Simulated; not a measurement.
Crystal: Hf2Pd2Se2Br2O3.

```
Hf Pd Se Br O
1.0
     7.67722   -1.70971    0.00000
     7.67722    1.70971    0.00000
    -3.99941    0.00000   12.58754
Hf Pd Se Br O
2 2 2 2 3
Direct
  0.05486 0.05486 0.93856
  0.39372 0.39372 0.71691
  0.82080 0.82080 0.49036
  0.67714 0.67714 0.25693
  0.07768 0.07768 0.15435
  0.21009 0.21009 0.41200
  0.41355 0.41355 0.95480
  0.75396 0.75396 0.71349
  0.40299 0.40299 0.57873
  0.61446 0.61446 0.92698
  0.96906 0.96906 0.77831
```

The cell was built by a generator and needn't be a form met in nature.

Base run:

* Program: an electronic-structure code
* Functional: LDA
* Potentials or basis: built-in PAW
* Cutoff: 420 eV
* Density cutoff: 1680 eV
* k mesh: 8 × 8 × 2
* Occupations: fermi-dirac, width 0.05 eV
* Spin: no spin polarisation

Its results: band gap on the k mesh 0.79 eV, indirect (least direct gap 0.83 eV); pressure -4.4 GPa; largest force 0.708 eV/Å.

Q: The run is repeated on the same cell with these changes: functional from LDA to PBE; potentials or basis from built-in PAW to built-in PAW earlier set; cutoff from 420 eV to 900 eV; density cutoff from 1680 eV to 3600 eV; valence electrons from 152 to 172. What comes out?

A: Band gap on the k mesh 0.84 eV, indirect (least direct gap 0.88 eV); pressure 0.0 GPa; largest force 0.010 eV/Å.

Caveats: spin-orbit coupling is left out, which moves the levels of the heavy elements; the k mesh misses the band edges, so the gap on the mesh is wider than the one along the path (some runs); the PAW data sets come from PBE, with cores solved anew for the run's functional, which leaves a small shift of forces and pressure (some runs).

Not every run made on this cell is shown here.

Wall time of the runs with 11 atoms in the input: LDA band structure, 60 s on 8 threads of Arm Neoverse V1; PBE single point, 4.9 min on 8 threads of Arm Neoverse N1. Launch command: `dft run input.yaml --threads 8 --pin off --max-ram 20480MiB --backend cpu --events-out ev --progress --plain --runs-dir out`. Each time covers all that its run computed. The hosts were shared with other jobs. The program was a development build.
